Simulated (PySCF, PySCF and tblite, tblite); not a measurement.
# C5H11NO: conformers and averaged spectra, part 2 of 4

PySCF and tblite. Atoms count from 0. Earlier steps stand in the parts before.

## Step 8: Shieldings, conformer 1: WP04/pcSseg-1 in chloroform

What the job is given:

```
{"job": {"xc": "WP04", "basis": "pcSseg-1", "solvent": "chloroform", "kind": "nmr", "pop": true}, "charge": 0, "multiplicity": 1}
C     -1.772553     0.796875     0.582829
C     -1.739816    -0.704869     0.351944
C     -0.665828    -1.146526    -0.637505
N      0.674134    -0.796245    -0.233910
C      1.378518     0.205380    -0.832077
C      2.765135     0.438709    -0.273572
O      0.943559     0.851203    -1.765761
H     -1.924944     1.341805    -0.361262
H     -0.823054     1.153312     1.011618
H     -2.578465     1.078940     1.276838
H     -1.591783    -1.231055     1.312699
H     -2.714264    -1.052281    -0.031542
H     -0.727578    -2.235842    -0.801171
H     -0.822460    -0.655486    -1.609589
H      1.080760    -1.266558     0.562793
H      2.933108    -0.028538     0.708027
H      3.505338     0.041856    -0.985778
H      2.931813     1.521752    -0.196590
```

The log of the run:

```text
coarse grid: 14400 points
cycle   1  E = -334.5971539295  dE =  7.015e-01  |g| = 1.198e+00  |ddm| = 3.660e+00
cycle   2  E = -333.7982312959  dE =  7.989e-01  |g| = 2.260e+00  |ddm| = 2.891e+00
cycle   3  E = -334.8276389684  dE = -1.029e+00  |g| = 4.637e-01  |ddm| = 2.405e+00
cycle   4  E = -334.8713931883  dE = -4.375e-02  |g| = 1.348e-01  |ddm| = 3.934e-01
cycle   5  E = -334.8743976344  dE = -3.004e-03  |g| = 6.083e-02  |ddm| = 1.072e-01
cycle   6  E = -334.8752035005  dE = -8.059e-04  |g| = 1.044e-02  |ddm| = 4.532e-02
cycle   7  E = -334.8752257806  dE = -2.228e-05  |g| = 2.753e-03  |ddm| = 8.210e-03
cycle   8  E = -334.8752274382  dE = -1.658e-06  |g| = 6.703e-04  |ddm| = 2.601e-03
final grid: 137336 points
cycle   9  E = -334.9506995500  dE = -6.908e-05  |g| = 1.056e-02  |ddm| = 3.580e-02
cycle  10  E = -334.9506509687  dE =  4.858e-05  |g| = 1.866e-02  |ddm| = 1.944e-02
cycle  11  E = -334.9507227181  dE = -7.175e-05  |g| = 3.811e-03  |ddm| = 1.392e-02
cycle  12  E = -334.9507255490  dE = -2.831e-06  |g| = 2.338e-04  |ddm| = 2.634e-03
cycle  13  E = -334.9507255576  dE = -8.604e-09  |g| = 1.463e-04  |ddm| = 3.045e-04
cycle  14  E = -334.9507255625  dE = -4.904e-09  |g| = 3.331e-05  |ddm| = 1.197e-04
cycle  15  E = -334.9507255627  dE = -2.001e-10  |g| = 1.404e-05  |ddm| = 2.776e-05
converged SCF energy = -334.9507255627

GIAO shielding tensors (ppm)
atom      isotropic    diamagn.    paramagn.     s11        s22        s33       span
  0 C      158.497     250.339     -91.842    146.188    158.346    170.958     24.770
  1 C      143.818     249.053    -105.236    134.732    141.233    155.488     20.755
  2 C      130.470     248.463    -117.993    100.879    141.206    149.325     48.445
  3 N      109.570     333.679    -224.109      3.929    134.474    190.308    186.379
  4 C       -1.364     250.024    -251.388    -85.879     -0.525     82.312    168.190
  5 C      147.015     249.785    -102.770    125.540    139.338    176.167     50.628
  6 O      -46.527     408.389    -454.916   -323.983   -163.432    347.833    671.815
  7 H       30.746      32.167      -1.420     26.935     29.319     35.985      9.050
  8 H       30.549      34.904      -4.354     26.326     30.899     34.423      8.097
  9 H       30.650      28.721       1.929     26.521     27.938     37.492     10.972
 10 H       30.303      31.864      -1.561     26.430     28.946     35.532      9.102
 11 H       30.236      29.073       1.163     26.058     28.420     36.230     10.173
 12 H       28.938      29.778      -0.840     23.217     28.380     35.216     12.000
 13 H       27.773      32.985      -5.212     24.016     28.374     30.931      6.915
 14 H       26.530      37.127     -10.596     21.223     28.662     29.706      8.483
 15 H       29.966      30.740      -0.774     26.125     29.934     33.839      7.714
 16 H       29.395      25.816       3.579     26.778     27.097     34.309      7.532
 17 H       29.638      28.561       1.077     26.603     28.004     34.307      7.704
```

Wall time 23 s (1 thread of Arm Neoverse V1, shared host); peak memory 1 GiB.

In short: HOMO -8.42 eV, LUMO -1.45 eV; dipole 4.62 D.

## Step 9: Single-point energy, conformer 1: PBE0/def2-TZVP in chloroform

Changed since step 8:

```diff
@@ -1,2 +1,2 @@
-{"job": {"xc": "WP04", "basis": "pcSseg-1", "solvent": "chloroform", "kind": "nmr", "pop": true}, "charge": 0, "multiplicity": 1}
+{"job": {"xc": "PBE0", "basis": "def2-TZVP", "solvent": "chloroform", "kind": "sp"}, "charge": 0, "multiplicity": 1}
 C     -1.772553     0.796875     0.582829
```

The log of the run:

```text
coarse grid: 14400 points
cycle   1  E = -326.7716103718  dE =  7.740e-01  |g| = 8.586e-01  |ddm| = 2.947e+00
cycle   2  E = -326.4132923134  dE =  3.583e-01  |g| = 1.614e+00  |ddm| = 2.615e+00
cycle   3  E = -326.9094032310  dE = -4.961e-01  |g| = 2.024e-01  |ddm| = 2.105e+00
cycle   4  E = -326.9176125378  dE = -8.209e-03  |g| = 6.731e-02  |ddm| = 1.698e-01
cycle   5  E = -326.9184898646  dE = -8.773e-04  |g| = 2.032e-02  |ddm| = 5.154e-02
cycle   6  E = -326.9185764589  dE = -8.659e-05  |g| = 4.582e-03  |ddm| = 1.403e-02
cycle   7  E = -326.9185806239  dE = -4.165e-06  |g| = 9.448e-04  |ddm| = 3.545e-03
final grid: 137336 points
cycle   8  E = -326.9033190696  dE = -8.006e-05  |g| = 1.216e-02  |ddm| = 8.595e-02
cycle   9  E = -326.9032660608  dE =  5.301e-05  |g| = 2.061e-02  |ddm| = 2.026e-02
cycle  10  E = -326.9033481671  dE = -8.211e-05  |g| = 2.672e-03  |ddm| = 1.452e-02
cycle  11  E = -326.9033495880  dE = -1.421e-06  |g| = 2.757e-04  |ddm| = 2.078e-03
cycle  12  E = -326.9033496051  dE = -1.705e-08  |g| = 9.947e-05  |ddm| = 3.238e-04
cycle  13  E = -326.9033496072  dE = -2.163e-09  |g| = 2.640e-05  |ddm| = 1.014e-04
cycle  14  E = -326.9033496074  dE = -1.588e-10  |g| = 4.955e-06  |ddm| = 2.353e-05
converged SCF energy = -326.9033496074
```

It took 22 s on 1 thread of Arm Neoverse V1, shared host; peak memory 1 GiB.

Key values: HOMO -7.25 eV, LUMO 0.78 eV; dipole 4.65 D.

## Step 10: Shieldings, conformer 2: WP04/pcSseg-1 in chloroform

What the job is given:

```
{"job": {"xc": "WP04", "basis": "pcSseg-1", "solvent": "chloroform", "kind": "nmr", "pop": false}, "charge": 0, "multiplicity": 1}
C     -2.769171     0.742524    -0.288095
C     -1.321521     0.546756     0.129847
C     -0.703982    -0.711491    -0.470256
N      0.674090    -0.919588    -0.098415
C      1.697222    -0.369257    -0.812512
C      3.077285    -0.621089    -0.243659
O      1.511076     0.259629    -1.835513
H     -2.859326     0.824520    -1.383060
H     -3.195659     1.657850     0.148592
H     -3.400006    -0.102933     0.032125
H     -0.713123     1.409056    -0.189237
H     -1.246291     0.499407     1.230572
H     -1.288256    -1.601176    -0.180729
H     -0.731862    -0.642693    -1.568556
H      0.879388    -1.353782     0.791630
H      3.815964    -0.130979    -0.887715
H      3.163659    -0.219607     0.778632
H      3.290545    -1.700495    -0.201819
```

The log of the run:

```text
coarse grid: 14400 points
cycle   1  E = -334.5992510598  dE =  6.971e-01  |g| = 1.195e+00  |ddm| = 3.668e+00
cycle   2  E = -333.8067296282  dE =  7.925e-01  |g| = 2.251e+00  |ddm| = 2.961e+00
cycle   3  E = -334.8299750618  dE = -1.023e+00  |g| = 4.582e-01  |ddm| = 2.478e+00
cycle   4  E = -334.8730147285  dE = -4.304e-02  |g| = 1.275e-01  |ddm| = 3.861e-01
cycle   5  E = -334.8756562353  dE = -2.642e-03  |g| = 5.902e-02  |ddm| = 9.989e-02
cycle   6  E = -334.8764153401  dE = -7.591e-04  |g| = 9.430e-03  |ddm| = 4.363e-02
cycle   7  E = -334.8764329002  dE = -1.756e-05  |g| = 2.936e-03  |ddm| = 7.633e-03
cycle   8  E = -334.8764348632  dE = -1.963e-06  |g| = 5.127e-04  |ddm| = 2.742e-03
final grid: 137336 points
cycle   9  E = -334.9511027686  dE = -6.160e-05  |g| = 1.028e-02  |ddm| = 3.008e-02
cycle  10  E = -334.9510603406  dE =  4.243e-05  |g| = 1.770e-02  |ddm| = 1.903e-02
cycle  11  E = -334.9511248518  dE = -6.451e-05  |g| = 3.738e-03  |ddm| = 1.340e-02
cycle  12  E = -334.9511275642  dE = -2.712e-06  |g| = 2.279e-04  |ddm| = 2.566e-03
cycle  13  E = -334.9511275711  dE = -6.913e-09  |g| = 1.596e-04  |ddm| = 3.328e-04
cycle  14  E = -334.9511275769  dE = -5.777e-09  |g| = 2.160e-05  |ddm| = 1.341e-04
cycle  15  E = -334.9511275770  dE = -7.799e-11  |g| = 1.068e-05  |ddm| = 1.888e-05
converged SCF energy = -334.9511275770

GIAO shielding tensors (ppm)
atom      isotropic    diamagn.    paramagn.     s11        s22        s33       span
  0 C      157.991     245.559     -87.568    149.661    151.502    172.811     23.150
  1 C      143.996     251.368    -107.372    124.984    147.365    159.639     34.655
  2 C      127.738     249.568    -121.830     94.247    134.435    154.534     60.287
  3 N      111.693     333.921    -222.228     -0.985    144.863    191.200    192.185
  4 C       -1.515     249.822    -251.337    -86.838     -0.023     82.316    169.154
  5 C      147.104     249.371    -102.268    122.216    140.179    178.916     56.700
  6 O      -67.095     408.544    -475.639   -359.342   -169.236    327.293    686.635
  7 H       30.667      29.137       1.530     26.597     29.206     36.197      9.601
  8 H       30.490      27.454       3.036     26.514     27.830     37.126     10.612
  9 H       30.781      28.570       2.211     26.920     28.978     36.446      9.527
 10 H       30.114      35.113      -4.999     25.910     30.923     33.510      7.600
 11 H       30.450      34.126      -3.675     26.025     30.520     34.806      8.782
 12 H       29.194      32.200      -3.005     23.827     29.925     33.831     10.004
 13 H       28.063      33.561      -5.499     23.954     29.445     30.789      6.835
 14 H       26.367      37.484     -11.117     21.020     28.387     29.694      8.674
 15 H       29.916      26.552       3.364     26.289     28.627     34.833      8.545
 16 H       29.549      30.278      -0.729     26.099     28.984     33.562      7.463
 17 H       29.447      27.073       2.374     26.036     28.560     33.746      7.711
```

It took 20 s on 1 thread of Arm Neoverse V1, shared host; peak memory 1.1 GiB.

Key values: HOMO -8.37 eV, LUMO -1.49 eV; dipole 4.66 D.

## Step 11: Single-point energy, conformer 2: PBE0/def2-TZVP in chloroform

Changed since step 10:

```diff
@@ -1,2 +1,2 @@
-{"job": {"xc": "WP04", "basis": "pcSseg-1", "solvent": "chloroform", "kind": "nmr", "pop": false}, "charge": 0, "multiplicity": 1}
+{"job": {"xc": "PBE0", "basis": "def2-TZVP", "solvent": "chloroform", "kind": "sp"}, "charge": 0, "multiplicity": 1}
 C     -2.769171     0.742524    -0.288095
```

The log of the run:

```text
coarse grid: 14400 points
cycle   1  E = -326.7727778919  dE =  7.688e-01  |g| = 8.554e-01  |ddm| = 2.957e+00
cycle   2  E = -326.4194235799  dE =  3.534e-01  |g| = 1.605e+00  |ddm| = 3.225e+00
cycle   3  E = -326.9098978491  dE = -4.905e-01  |g| = 1.990e-01  |ddm| = 2.670e+00
cycle   4  E = -326.9179264039  dE = -8.029e-03  |g| = 6.316e-02  |ddm| = 1.686e-01
cycle   5  E = -326.9186928663  dE = -7.665e-04  |g| = 1.887e-02  |ddm| = 4.705e-02
cycle   6  E = -326.9187675001  dE = -7.463e-05  |g| = 4.229e-03  |ddm| = 1.290e-02
cycle   7  E = -326.9187709915  dE = -3.491e-06  |g| = 9.602e-04  |ddm| = 3.357e-03
final grid: 137336 points
cycle   8  E = -326.9033193236  dE = -7.163e-05  |g| = 1.166e-02  |ddm| = 6.642e-02
cycle   9  E = -326.9032749801  dE =  4.434e-05  |g| = 1.921e-02  |ddm| = 2.066e-02
cycle  10  E = -326.9033461999  dE = -7.122e-05  |g| = 2.721e-03  |ddm| = 1.500e-02
cycle  11  E = -326.9033476639  dE = -1.464e-06  |g| = 2.494e-04  |ddm| = 2.254e-03
cycle  12  E = -326.9033476761  dE = -1.215e-08  |g| = 1.224e-04  |ddm| = 2.686e-04
cycle  13  E = -326.9033476793  dE = -3.229e-09  |g| = 2.580e-05  |ddm| = 1.296e-04
cycle  14  E = -326.9033476794  dE = -1.222e-10  |g| = 8.892e-06  |ddm| = 2.212e-05
converged SCF energy = -326.9033476794
```

It took 22 s on 1 thread of Arm Neoverse V1, shared host; peak memory 1.1 GiB.

This run: HOMO -7.21 eV, LUMO 0.76 eV; dipole 4.66 D.

## Step 12: Shieldings, conformer 3: WP04/pcSseg-1 in chloroform

What the job is given:

```
{"job": {"xc": "WP04", "basis": "pcSseg-1", "solvent": "chloroform", "kind": "nmr", "pop": false}, "charge": 0, "multiplicity": 1}
C     -2.152702     0.642568     0.445209
C     -1.579396    -0.326722    -0.574728
C     -0.542621    -1.285045     0.003859
N      0.620544    -0.623802     0.550783
C      1.664092    -0.249792    -0.242378
C      2.807788     0.426714     0.482356
O      1.681063    -0.471470    -1.437541
H     -2.878309     1.330393    -0.013069
H     -1.359115     1.258907     0.896331
H     -2.669364     0.112031     1.262219
H     -2.388565    -0.927112    -1.024172
H     -1.105124     0.223157    -1.403886
H     -0.991432    -1.902795     0.799400
H     -0.191653    -1.963293    -0.788202
H      0.639125    -0.385440     1.532321
H      3.485731     0.861048    -0.261757
H      2.453046     1.215818     1.162775
H      3.365533    -0.311429     1.080404
```

The log of the run:

```text
coarse grid: 14400 points
cycle   1  E = -334.5962016272  dE =  6.966e-01  |g| = 1.197e+00  |ddm| = 3.662e+00
cycle   2  E = -333.8091274872  dE =  7.871e-01  |g| = 2.246e+00  |ddm| = 2.928e+00
cycle   3  E = -334.8280007389  dE = -1.019e+00  |g| = 4.577e-01  |ddm| = 2.441e+00
cycle   4  E = -334.8705583745  dE = -4.256e-02  |g| = 1.324e-01  |ddm| = 3.887e-01
cycle   5  E = -334.8734687660  dE = -2.910e-03  |g| = 5.967e-02  |ddm| = 1.054e-01
cycle   6  E = -334.8742437304  dE = -7.750e-04  |g| = 1.009e-02  |ddm| = 4.480e-02
cycle   7  E = -334.8742642345  dE = -2.050e-05  |g| = 2.760e-03  |ddm| = 7.689e-03
cycle   8  E = -334.8742659171  dE = -1.683e-06  |g| = 6.392e-04  |ddm| = 2.664e-03
final grid: 137336 points
cycle   9  E = -334.9504727435  dE = -6.128e-05  |g| = 1.034e-02  |ddm| = 3.111e-02
cycle  10  E = -334.9504274318  dE =  4.531e-05  |g| = 1.808e-02  |ddm| = 1.918e-02
cycle  11  E = -334.9504947842  dE = -6.735e-05  |g| = 3.749e-03  |ddm| = 1.366e-02
cycle  12  E = -334.9504975222  dE = -2.738e-06  |g| = 2.382e-04  |ddm| = 2.590e-03
cycle  13  E = -334.9504975316  dE = -9.467e-09  |g| = 1.433e-04  |ddm| = 3.256e-04
cycle  14  E = -334.9504975364  dE = -4.785e-09  |g| = 2.895e-05  |ddm| = 1.227e-04
cycle  15  E = -334.9504975366  dE = -1.470e-10  |g| = 1.310e-05  |ddm| = 2.407e-05
converged SCF energy = -334.9504975366

GIAO shielding tensors (ppm)
atom      isotropic    diamagn.    paramagn.     s11        s22        s33       span
  0 C      158.353     249.110     -90.757    146.650    156.637    171.774     25.124
  1 C      145.825     250.200    -104.375    133.727    147.715    156.033     22.306
  2 C      127.974     248.037    -120.064    100.177    137.093    146.652     46.475
  3 N      116.555     333.864    -217.310     -0.844    146.711    203.797    204.641
  4 C       -1.579     249.985    -251.563    -86.161     -0.511     81.936    168.097
  5 C      147.232     249.653    -102.422    122.772    140.389    178.533     55.761
  6 O      -69.530     408.186    -477.717   -361.764   -174.771    327.944    689.708
  7 H       30.555      28.714       1.841     26.514     27.942     37.209     10.695
  8 H       30.534      34.095      -3.561     25.982     30.705     34.917      8.935
  9 H       30.871      30.038       0.833     27.483     28.433     36.696      9.213
 10 H       30.446      29.866       0.580     25.761     29.084     36.492     10.731
 11 H       29.979      34.282      -4.302     25.501     30.277     34.161      8.661
 12 H       29.215      31.069      -1.854     24.317     28.738     34.591     10.274
 13 H       27.883      31.745      -3.862     23.610     27.862     32.176      8.566
 14 H       26.205      37.413     -11.208     21.107     28.162     29.346      8.239
 15 H       29.885      27.367       2.519     26.342     28.492     34.822      8.480
 16 H       29.623      30.818      -1.195     25.936     29.509     33.423      7.486
 17 H       29.356      26.759       2.596     26.166     28.066     33.835      7.669
```

It took 21 s on 1 thread of Arm Neoverse V1, shared host; peak memory 1.1 GiB.

In short: HOMO -8.38 eV, LUMO -1.50 eV; dipole 4.64 D.

## Step 13: Single-point energy, conformer 3: PBE0/def2-TZVP in chloroform

Changed since step 12:

```diff
@@ -1,2 +1,2 @@
-{"job": {"xc": "WP04", "basis": "pcSseg-1", "solvent": "chloroform", "kind": "nmr", "pop": false}, "charge": 0, "multiplicity": 1}
+{"job": {"xc": "PBE0", "basis": "def2-TZVP", "solvent": "chloroform", "kind": "sp"}, "charge": 0, "multiplicity": 1}
 C     -2.152702     0.642568     0.445209
```

The log of the run:

```text
coarse grid: 14400 points
cycle   1  E = -326.7712610561  dE =  7.680e-01  |g| = 8.562e-01  |ddm| = 2.957e+00
cycle   2  E = -326.4210451735  dE =  3.502e-01  |g| = 1.600e+00  |ddm| = 3.057e+00
cycle   3  E = -326.9086555305  dE = -4.876e-01  |g| = 2.007e-01  |ddm| = 2.517e+00
cycle   4  E = -326.9167529072  dE = -8.097e-03  |g| = 6.575e-02  |ddm| = 1.722e-01
cycle   5  E = -326.9175903104  dE = -8.374e-04  |g| = 1.991e-02  |ddm| = 5.126e-02
cycle   6  E = -326.9176736234  dE = -8.331e-05  |g| = 4.503e-03  |ddm| = 1.382e-02
cycle   7  E = -326.9176775953  dE = -3.972e-06  |g| = 9.692e-04  |ddm| = 3.473e-03
final grid: 137336 points
cycle   8  E = -326.9028987477  dE = -7.297e-05  |g| = 1.169e-02  |ddm| = 7.279e-02
cycle   9  E = -326.9028524639  dE =  4.628e-05  |g| = 1.942e-02  |ddm| = 2.113e-02
cycle  10  E = -326.9029258612  dE = -7.340e-05  |g| = 2.713e-03  |ddm| = 1.473e-02
cycle  11  E = -326.9029273113  dE = -1.450e-06  |g| = 2.659e-04  |ddm| = 2.340e-03
cycle  12  E = -326.9029273267  dE = -1.547e-08  |g| = 9.999e-05  |ddm| = 3.098e-04
cycle  13  E = -326.9029273289  dE = -2.214e-09  |g| = 2.491e-05  |ddm| = 1.046e-04
cycle  14  E = -326.9029273291  dE = -1.454e-10  |g| = 4.316e-06  |ddm| = 2.309e-05
converged SCF energy = -326.9029273291
```

Wall time 22 s (1 thread of Arm Neoverse V1, shared host); peak memory 1.1 GiB.

This run: HOMO -7.22 eV, LUMO 0.73 eV; dipole 4.59 D.

## Step 14: Shieldings, conformer 4: WP04/pcSseg-1 in chloroform

What the job is given:

```
{"job": {"xc": "WP04", "basis": "pcSseg-1", "solvent": "chloroform", "kind": "nmr", "pop": false}, "charge": 0, "multiplicity": 1}
C     -2.921672     0.212005    -0.331053
C     -1.471414     0.592136    -0.084711
C     -0.603393    -0.611073     0.263325
N      0.777239    -0.275501     0.503561
C      1.766799    -0.565916    -0.388355
C      3.151758    -0.127501     0.035370
O      1.563185    -1.164514    -1.425732
H     -3.368608    -0.266216     0.555770
H     -3.009945    -0.498950    -1.168042
H     -3.533885     1.092451    -0.576236
H     -1.046520     1.080412    -0.977475
H     -1.411173     1.334759     0.731269
H     -1.018035    -1.133384     1.143953
H     -0.601224    -1.327473    -0.571600
H      1.010249     0.260699     1.327866
H      3.776048    -0.023930    -0.860267
H      3.145550     0.819969     0.595278
H      3.599653    -0.903146     0.677178
```

The log of the run:

```text
coarse grid: 14400 points
cycle   1  E = -334.5990781585  dE =  7.003e-01  |g| = 1.195e+00  |ddm| = 3.664e+00
cycle   2  E = -333.8063131336  dE =  7.928e-01  |g| = 2.253e+00  |ddm| = 2.923e+00
cycle   3  E = -334.8282785956  dE = -1.022e+00  |g| = 4.621e-01  |ddm| = 2.438e+00
cycle   4  E = -334.8721079239  dE = -4.383e-02  |g| = 1.285e-01  |ddm| = 3.883e-01
cycle   5  E = -334.8747531132  dE = -2.645e-03  |g| = 6.059e-02  |ddm| = 1.014e-01
cycle   6  E = -334.8755566805  dE = -8.036e-04  |g| = 9.270e-03  |ddm| = 4.452e-02
cycle   7  E = -334.8755734699  dE = -1.679e-05  |g| = 3.028e-03  |ddm| = 7.518e-03
cycle   8  E = -334.8755755694  dE = -2.100e-06  |g| = 4.817e-04  |ddm| = 2.763e-03
final grid: 137336 points
cycle   9  E = -334.9516700362  dE = -6.850e-05  |g| = 9.801e-03  |ddm| = 3.428e-02
cycle  10  E = -334.9516324013  dE =  3.763e-05  |g| = 1.671e-02  |ddm| = 1.784e-02
cycle  11  E = -334.9516899577  dE = -5.756e-05  |g| = 3.694e-03  |ddm| = 1.260e-02
cycle  12  E = -334.9516925891  dE = -2.631e-06  |g| = 2.172e-04  |ddm| = 2.546e-03
cycle  13  E = -334.9516925956  dE = -6.457e-09  |g| = 1.534e-04  |ddm| = 3.169e-04
cycle  14  E = -334.9516926012  dE = -5.597e-09  |g| = 1.785e-05  |ddm| = 1.278e-04
cycle  15  E = -334.9516926012  dE = -5.821e-11  |g| = 7.645e-06  |ddm| = 1.535e-05
converged SCF energy = -334.9516926012

GIAO shielding tensors (ppm)
atom      isotropic    diamagn.    paramagn.     s11        s22        s33       span
  0 C      157.907     245.441     -87.534    149.563    151.445    172.711     23.148
  1 C      142.982     250.714    -107.732    125.499    144.150    159.298     33.799
  2 C      129.342     250.130    -120.788     95.767    136.981    155.277     59.510
  3 N      108.818     333.965    -225.147     -3.108    139.284    190.279    193.387
  4 C       -0.154     249.211    -249.365    -85.779      2.975     82.341    168.120
  5 C      146.983     249.417    -102.434    122.966    140.457    177.526     54.561
  6 O      -52.822     408.146    -460.967   -336.321   -159.803    337.659    673.980
  7 H       30.734      28.565       2.169     26.931     28.943     36.327      9.396
  8 H       30.648      29.331       1.317     26.552     29.190     36.201      9.649
  9 H       30.479      26.806       3.673     26.487     27.844     37.106     10.619
 10 H       30.295      34.392      -4.097     26.361     30.525     33.998      7.637
 11 H       30.314      33.312      -2.998     25.864     30.471     34.606      8.742
 12 H       29.215      32.643      -3.428     23.677     29.836     34.132     10.455
 13 H       27.797      34.435      -6.638     23.348     29.366     30.677      7.329
 14 H       26.457      37.656     -11.199     21.058     28.298     30.014      8.957
 15 H       29.839      26.772       3.067     26.342     28.470     34.704      8.362
 16 H       29.830      30.237      -0.407     26.029     29.760     33.701      7.672
 17 H       29.353      26.465       2.888     26.486     27.622     33.951      7.465
```

It took 20 s on 1 thread of Arm Neoverse V1, shared host; peak memory 1.1 GiB.

Key values: HOMO -8.42 eV, LUMO -1.45 eV; dipole 4.68 D.

(Continued in part 3 of 4.)
